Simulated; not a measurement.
**BiB2N: how the settings move a single-point run**

Aim: see which settings change the result for BiB2N, by how much, and at what cost. The cell is built on a prototype (ordering on zincblende) and needn't be the phase found in nature.

Computed with an electronic-structure code (reference: DFT, PBE, plane waves, PAW, unless a step's input says otherwise).

1 further run of the same task is left out (it didn't finish).

## 1. Starting point

It takes space group R3m (No. 160, trigonal). The conventional cell has a = 3.362 Å, b = 3.362 Å, c = 16.461 Å, α = 90.00°, β = 90.00°, γ = 120.00°. N (site symmetry 3m) has 1 B at 1.50 Å as nearest neighbours. Bi (site symmetry 3m) has 4 B at 2.26 to 2.37 Å as nearest neighbours. B (site symmetry 3m) has 3 N at 2.00 Å and 1 Bi at 2.37 Å as nearest neighbours. Around B (site symmetry 3m) lie 1 N at 1.50 Å.

As a file:

```cif
data_structure
_symmetry_space_group_name_H-M 'R3m:H'
_symmetry_Int_Tables_number 160
_cell_length_a 3.3620
_cell_length_b 3.3620
_cell_length_c 16.4605
_cell_angle_alpha 90.000
_cell_angle_beta 90.000
_cell_angle_gamma 120.000
_cell_volume 161.13
loop_
_atom_site_label
_atom_site_type_symbol
_atom_site_symmetry_multiplicity
_atom_site_Wyckoff_symbol
_atom_site_fract_x
_atom_site_fract_y
_atom_site_fract_z
_atom_site_occupancy
N1 N 3 a 0.66667 0.33333 0.32673 1
Bi1 Bi 3 a 0.33333 0.66667 0.16580 1
B1 B 3 a 0.33333 0.66667 0.02163 1
B2 B 3 a 0.66667 0.33333 0.23584 1
```

## 2. Baseline

Contents of input.yaml:

```yaml
crystal:
  lattice:
    - [1.680985949, 0.9705176901, 5.4868494906]
    - [-1.680985949, 0.9705176901, 5.4868494906]
    - [0.0, -1.9410353803, 5.4868494906]
  atoms:
    - { symbol: "N", position: [0.0065991804, 0.0065991804, 0.0065991804] }
    - { symbol: Bi, position: [0.5008677135, 0.5008677135, 0.5008677135] }
    - { symbol: B, position: [0.6450402926, 0.6450402926, 0.6450402926] }
    - { symbol: B, position: [0.0974928135, 0.0974928135, 0.0974928135] }
kpoints:
  mp_grid: { grid: [6, 6, 6] }
hamiltonian:
  xc: pbe
scf:
  occupations: { method: fermi_dirac, width: 0.02 }
  n_extra_bands: 5
output:
  forces: true
  stress: true
  eigenvalues: true
```

Launch:

```console
$ dft run input.yaml --threads 4 --pin off --max-ram 3686MiB --backend cpu --events-out ev --progress --plain --runs-dir out
```

## 3. Variant: occupations.method cold, occupations.width 0.2

input.yaml: that of step 2 with these lines changed.

```diff
@@ -15,3 +15,3 @@
 scf:
-  occupations: { method: fermi_dirac, width: 0.02 }
+  occupations: { method: cold, width: 0.2 }
   n_extra_bands: 5
```

## 4. The same system, input altered

input.yaml: that of step 2 with these lines changed.

```diff
@@ -15,3 +15,3 @@
 scf:
-  occupations: { method: fermi_dirac, width: 0.02 }
+  occupations: { method: fixed }
   n_extra_bands: 5
```

## 6. Changed: ecutwfc 200

input.yaml: that of step 2 with these lines changed.

```diff
@@ -21 +21,3 @@
   eigenvalues: true
+basis:
+  ecutwfc: 200
```

## 7. Variant: occupations.method gaussian, occupations.width 0.2

input.yaml: that of step 2 with these lines changed.

```diff
@@ -15,3 +15,3 @@
 scf:
-  occupations: { method: fermi_dirac, width: 0.02 }
+  occupations: { method: gaussian, width: 0.2 }
   n_extra_bands: 5
```

## 8. Changing settings: mp_grid.grid [3, 3, 3]

input.yaml: that of step 2 with these lines changed.

```diff
@@ -11,3 +11,3 @@
 kpoints:
-  mp_grid: { grid: [6, 6, 6] }
+  mp_grid: { grid: [3, 3, 3] }
 hamiltonian:
```

## 9. Changed: occupations.method methfessel_paxton, occupations.width 0.001

input.yaml: that of step 2 with these lines changed.

```diff
@@ -15,3 +15,3 @@
 scf:
-  occupations: { method: fermi_dirac, width: 0.02 }
+  occupations: { method: methfessel_paxton, width: 0.001 }
   n_extra_bands: 5
```

(Steps that only read results are left out.)

Before running it: what results should come out? Wanted: for each run, ending; energy change; pressure; gap; force.

As calculated:

| run | ending | energy change | pressure (GPa) | gap (eV) | force (eV/Å) | cycles | time |
| --- | --- | --- | --- | --- | --- | --- | --- |
| reference | converged | 0 | 1.7 | 0.00 | 0.39 | 8 | 1.1 s |
| 1: occupations.method cold, occupations.width 0.2 | converged | +0.2 meV/atom (σ→0) | 1.7 | 0.00 | 0.39 | 8 | 1.1 s |
| 2: occupations.method fixed, width left out | converged | +15.7 meV/atom (σ→0) | 1.6 | 0.00 | 0.19 | 11 | 1.4 s |
| 3: ecutwfc 200 | converged | +3.26 eV/atom | 3.9 | 0.00 | 1.86 | 8 | 0.63 s |
| 4: occupations.method gaussian, occupations.width 0.2 | converged | 0.0 meV/atom (σ→0) | 1.7 | 0.00 | 0.40 | 8 | 1.1 s |
| 5: mp_grid.grid [3, 3, 3] | converged | +48.5 meV/atom | 1.9 | 0.00 | 0.62 | 7 | 0.49 s |
| 6: occupations.method methfessel_paxton, occupations.width 0.001 | converged | +0.1 meV/atom (σ→0) | 1.8 | 0.00 | 0.38 | 7 | 1.1 s |

Residual by cycle in the longest SCF loop of each run; runs are numbered as in the table. The quantity is the density residual dr2, in eV.

| cycle | reference | run 1 | run 2 | run 3 | run 4 | run 5 | run 6 |
| --- | --- | --- | --- | --- | --- | --- | --- |
| 1 | 0.0229 | 0.0237 | 0.0342 | 1.26 | 0.024 | 0.0944 | 0.0234 |
| 2 | 0.00975 | 0.00986 | 0.0427 | 0.166 | 0.01 | 0.0109 | 0.00539 |
| 3 | 9.1e-4 | 0.00107 | 0.0354 | 0.0229 | 9.9e-4 | 0.0033 | 8.8e-4 |
| 4 | 2.1e-4 | 2.5e-4 | 0.00183 | 0.00203 | 2.3e-4 | 1.8e-4 | 1.4e-4 |
| 5 | 8.7e-5 | 8.5e-5 | 4.1e-4 | 1.4e-4 | 8.8e-5 | 1.0e-5 | 8.6e-6 |
| 6 | 3.6e-6 | 3.4e-6 | 1.1e-4 | 1.4e-5 | 3.3e-6 | 2.3e-7 | 2.7e-7 |
| 7 | 1.3e-7 | 1.4e-7 | 5.1e-5 | 2.4e-7 | 1.4e-7 | 1.0e-8 | 1.1e-8 |
| 8 | 1.0e-8 | 9.5e-9 | 6.5e-6 | 1.6e-8 | 9.6e-9 | - | - |
| 9 | - | - | 2.7e-6 | - | - | - | - |
| 10 | - | - | 5.6e-7 | - | - | - | - |
| 11 | - | - | 2.5e-8 | - | - | - | - |

What this shows: Run 2 forced a fixed filling on bands that overlap, as the log warns, so it is not on the ground state. Run 3 ran under the cutoff that the potentials recommend, as the log warns, so basis error is mixed into its values, and swamps them where the cutoff is far short.

Cost: 7 timed runs behind this (inputs of 4 atoms) took 0.49 to 1.4 s of wall time each (median 1.1 s), on 4 threads of Arm Neoverse V1. Of these: PBE single point, 1.1 s. The hosts were shared, so the times are rough. The program was a development build.
